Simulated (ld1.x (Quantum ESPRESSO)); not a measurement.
# A TM potential for Th, from input to tests

Task: generate the file, and judge it by its errors in other configurations, its logarithmic derivatives, its ghosts and its cutoff.

Program: ld1.x (Quantum ESPRESSO) 7.5. Reference atom: LDA (PW92), scalar-relativistic, spherical and spin-unpolarised. All values are calculated.

## Step 1: The design

Typed settings, in words:

| Property | Result |
| --- | --- |
| element | thorium (Th, Z = 90) |
| type | norm-conserving Troullier–Martins (Kleinman–Bylander form) |
| frozen core | [Rn] |
| valence charge | 4 |
| reference configuration | 5f0 6d2 7s2 7p0 |
| partial waves | 7p (bound, empty): rc 4.15 bohr; 6d (bound): rc 3.50 bohr; 5f (bound, empty): rc 2.36 bohr; 7s (bound): rc 3.60 bohr |
| local potential | the s channel |
| core correction | not asked for |

The nodes and maxima of the atom's own shells, from an earlier all-electron run, set the scale for the radii.

All-electron outer shells of the reference configuration (LDA (PW92), scalar-relativistic, ld1.x):

```
shell  level (eV)  outermost node (bohr)  outermost maximum (bohr)
   6s      -46.17                   0.81                      1.40
   6p      -23.48                   0.92                      1.67
   7s       -4.57                   1.82                      3.49
   5f       -3.99                   0.46                      1.15
   6d       -3.21                   1.13                      2.43
   7p       -1.33                   2.27                      4.89
```

## Step 2: The generation run

Th.in reads:

```
 &input
   title='Th', zed=90., rel=1, dft='PW', iswitch=3,
   config='[Rn] 5f0 6d2 7s2 7p0',
   nld=4, rlderiv=4.50, eminld=-2.0, emaxld=5.0, deld=0.02
 /
 &inputp
   pseudotype=2, tm=.true., lloc=0,
   nlcc=.false.,
   file_pseudopw='Th.UPF', file_wfcaegen='ae.wfc', file_wfcncgen='nc.wfc', file_beta='beta', file_chi='chi'
 /
4
7P  2  1   0.00   0.00  4.15  4.15  0.0
6D  3  2   2.00   0.00  3.50  3.50  0.0
5F  4  3   0.00   0.00  2.36  2.36  0.0
7S  1  0   2.00   0.00  3.60  3.60  0.0
 &test
   configts(1)='5f0 6d2 7s2 7p0'
 /
```

The run is started by

```
$ ld1.x < Th.in > Th.out
```

What the program wrote to Th.out (without the banner and most projector matrices):

```text
     Program LD1 v.7.5
     --------------------------- All-electron run ----------------------------

     Th
     scalar relativistic calculation

     atomic number is 90.00
     dft =PW   lsd =0 sic =0 latt =0  beta=0.20 tr2=1.0E-14
     Exchange-correlation= PW
                           (   1   4   0   0   0   0   0)
     mesh =1289 r(mesh) =  99.50325 a.u. xmin = -7.00 dx = 0.01250
     1 Ry =  13.60569312 eV, c = 137.03599908

     n l     nl                  e(Ry)          e(Ha)          e(eV)
     1 0     1S 1( 2.00)     -8083.4822     -4041.7411   -109981.3781
     2 0     2S 1( 2.00)     -1499.0391      -749.5196    -20395.4662
     2 1     2P 1( 6.00)     -1254.3361      -627.1680    -17066.1114
     3 0     3S 1( 2.00)      -375.6825      -187.8413     -5111.4212
     3 1     3P 1( 6.00)      -307.4048      -153.7024     -4182.4548
     4 0     4S 1( 2.00)       -94.3929       -47.1964     -1284.2807
     4 1     4P 1( 6.00)       -72.0763       -36.0381      -980.6476
     3 2     3D 1(10.00)      -246.2372      -123.1186     -3350.2279
     5 0     5S 1( 2.00)       -20.8263       -10.4132      -283.3567
     5 1     5P 1( 6.00)       -14.0047        -7.0024      -190.5438
     4 2     4D 1(10.00)       -48.9798       -24.4899      -666.4037
     6 0     6S 1( 2.00)        -3.3934        -1.6967       -46.1700
     5 2     5D 1(10.00)        -6.6861        -3.3430       -90.9687
     4 3     4F 1(14.00)       -24.2337       -12.1169      -329.7169
     6 1     6P 1( 6.00)        -1.7257        -0.8628       -23.4790
     5 3     5F 1( 0.00)        -0.2934        -0.1467        -3.9922
     6 2     6D 1( 2.00)        -0.2357        -0.1178        -3.2067
     7 0     7S 1( 2.00)        -0.3357        -0.1679        -4.5675
     7 1     7P 1( 0.00)        -0.0981        -0.0490        -1.3345

     final scf error:  4.9E-16 reached in  33 iterations

     Etot =  -52868.504400 Ry,  -26434.252200 Ha, -719312.646741 eV

     Ekin =   61681.563467 Ry,   30840.781734 Ha,  839220.423884 eV
     Encl = -133416.599932 Ry,  -66708.299966 Ha,-1815225.316182 eV
     Eh   =   19746.913734 Ry,    9873.456867 Ha,  268670.448389 eV
     Exc  =    -880.381670 Ry,    -440.190835 Ha,  -11978.202833 eV

     normalization and overlap integrals

     s(1S/1S) =  1.000000  <r> =   0.0141  <r2> =    0.0003  r(max) =   0.0084
     s(2S/2S) =  1.000000  <r> =   0.0592  <r2> =    0.0042  r(max) =   0.0498
     s(2P/2P) =  1.000000  <r> =   0.0549  <r2> =    0.0037  r(max) =   0.0423
     s(3S/3S) =  1.000000  <r> =   0.1528  <r2> =    0.0267  r(max) =   0.1405
     s(3P/3P) =  1.000000  <r> =   0.1566  <r2> =    0.0285  r(max) =   0.1441
     s(4S/4S) =  1.000000  <r> =   0.3318  <r2> =    0.1242  r(max) =   0.3167
     s(4P/4P) =  1.000000  <r> =   0.3567  <r2> =    0.1445  r(max) =   0.3371
     s(3D/3D) =  1.000000  <r> =   0.1422  <r2> =    0.0236  r(max) =   0.1165
     s(5S/5S) =  1.000000  <r> =   0.6968  <r2> =    0.5426  r(max) =   0.6621
     s(5P/5P) =  1.000000  <r> =   0.7848  <r2> =    0.6911  r(max) =   0.7318
     s(4D/4D) =  1.000000  <r> =   0.3709  <r2> =    0.1583  r(max) =   0.3371
     s(6S/6S) =  1.000000  <r> =   1.5311  <r2> =    2.6167  r(max) =   1.4017
     s(5D/5D) =  1.000000  <r> =   0.9291  <r2> =    0.9805  r(max) =   0.8396
     s(4F/4F) =  1.000000  <r> =   0.3703  <r2> =    0.1610  r(max) =   0.2975
     s(6P/6P) =  1.000000  <r> =   1.8759  <r2> =    3.9574  r(max) =   1.6698
     s(5F/5F) =  1.000000  <r> =   1.5975  <r2> =    3.2013  r(max) =   1.1476
     s(6D/6D) =  1.000000  <r> =   3.1447  <r2> =   11.6763  r(max) =   2.4295
     s(7S/7S) =  1.000000  <r> =   4.0404  <r2> =   18.4067  r(max) =   3.4910
     s(7P/7P) =  1.000000  <r> =   5.8481  <r2> =   39.0542  r(max) =   4.8924

     ------------------------ End of All-electron run ------------------------

     --------------------- Generating NC pseudopotential ---------------------

      Generating local pot.: lloc=0, matching radius rcloc =   3.6000

      Wfc   7P  rcut= 4.159  Using Troullier-Martins method

      Wfc   6D  rcut= 3.491  Using Troullier-Martins method

      Wfc   5F  rcut= 2.340  Using Troullier-Martins method

     ------------------- End of pseudopotential generation -------------------

     [... the all-electron block is printed once more ...]


     Computing logarithmic derivative in   4.51073
     Computing logarithmic derivative in   4.51073
     Computing the partial wave expansion
       no projector for channel:   0
     R is outside the sphere for l=    1 j= 0.00
     R is outside the sphere for l=    2 j= 0.00
     R is outside the sphere for l=    3 j= 0.00

     ---------------------- Testing the pseudopotential ----------------------

     Th
     scalar relativistic calculation

     atomic number is 90.00   valence charge is  4.00
     dft =PW   lsd =0 sic =0 latt =0  beta=0.20 tr2=1.0E-14
     mesh =1289 r(mesh) =  99.50325 xmin = -7.00 dx = 0.01250

     n l     nl             e AE (Ry)        e PS (Ry)    De AE-PS (Ry)
     4 3     5F   1( 0.00)       -0.29342       -0.29342        0.00000
     3 2     6D   1( 2.00)       -0.23569       -0.23569        0.00000
     1 0     7S   1( 2.00)       -0.33570       -0.33570        0.00000
     2 1     7P   1( 0.00)       -0.09809       -0.09809       -0.00000

     eps = 4.3E-15  iter =  7

     Etot =  -52868.504400 Ry,  -26434.252200 Ha, -719312.646741 eV
     Etotps =    -4.732609 Ry,      -2.366304 Ha,     -64.390419 eV

     Ekin =       2.881311 Ry,       1.440656 Ha,      39.202239 eV
     Encl =      -7.987370 Ry,      -3.993685 Ha,    -108.673700 eV
     Ehrt =       4.001680 Ry,       2.000840 Ha,      54.445629 eV
     Ecxc =      -1.369904 Ry,      -0.684952 Ha,     -18.638497 eV
     Epseu=      -2.258326 Ry,      -1.129163 Ha,     -30.726090 eV

     ---------------------- End of pseudopotential test ----------------------
```

It took 3.2 s on 1 thread of Neoverse-V1, shared host. (Generation and the later configuration tests together.)

Partial waves on a coarse radial grid (AE all-electron, PS pseudo):

| r (bohr) | 6d AE | 6d PS | 7p AE | 7p PS |
| --- | --- | --- | --- | --- |
| 0.208 | 0.1140 | 0.0020 | -0.0458 | 0.0015 |
| 0.415 | 0.0264 | 0.0155 | 0.0131 | 0.0058 |
| 0.622 | -0.2532 | 0.0489 | 0.1276 | 0.0129 |
| 0.830 | -0.2564 | 0.1064 | 0.0478 | 0.0229 |
| 1.038 | -0.0879 | 0.1857 | -0.0843 | 0.0354 |
| 1.245 | 0.1194 | 0.2786 | -0.1760 | 0.0504 |
| 1.453 | 0.3030 | 0.3751 | -0.2082 | 0.0678 |
| 1.660 | 0.4408 | 0.4629 | -0.1905 | 0.0875 |
| 1.868 | 0.5339 | 0.5340 | -0.1397 | 0.1095 |
| 2.075 | 0.5885 | 0.5827 | -0.0710 | 0.1339 |
| 2.282 | 0.6141 | 0.6092 | 0.0048 | 0.1608 |
| 2.490 | 0.6184 | 0.6158 | 0.0808 | 0.1905 |
| 2.698 | 0.6078 | 0.6068 | 0.1522 | 0.2229 |
| 2.905 | 0.5875 | 0.5873 | 0.2166 | 0.2574 |
| 3.113 | 0.5608 | 0.5608 | 0.2733 | 0.2937 |
| 3.320 | 0.5306 | 0.5306 | 0.3216 | 0.3299 |
| 3.528 | 0.4984 | 0.4984 | 0.3620 | 0.3645 |
| 3.735 | 0.4657 | 0.4657 | 0.3947 | 0.3951 |
| 3.943 | 0.4331 | 0.4331 | 0.4206 | 0.4206 |
| 4.150 | 0.4014 | 0.4014 | 0.4400 | 0.4400 |
| 4.358 | 0.3707 | 0.3707 | 0.4537 | 0.4537 |
| 4.565 | 0.3416 | 0.3416 | 0.4624 | 0.4624 |
| 4.773 | 0.3140 | 0.3140 | 0.4666 | 0.4666 |
| 4.980 | 0.2881 | 0.2881 | 0.4670 | 0.4670 |
| 5.188 | 0.2638 | 0.2638 | 0.4641 | 0.4641 |
| 5.395 | 0.2412 | 0.2412 | 0.4584 | 0.4584 |

(Part 1 of 2 ends here.)
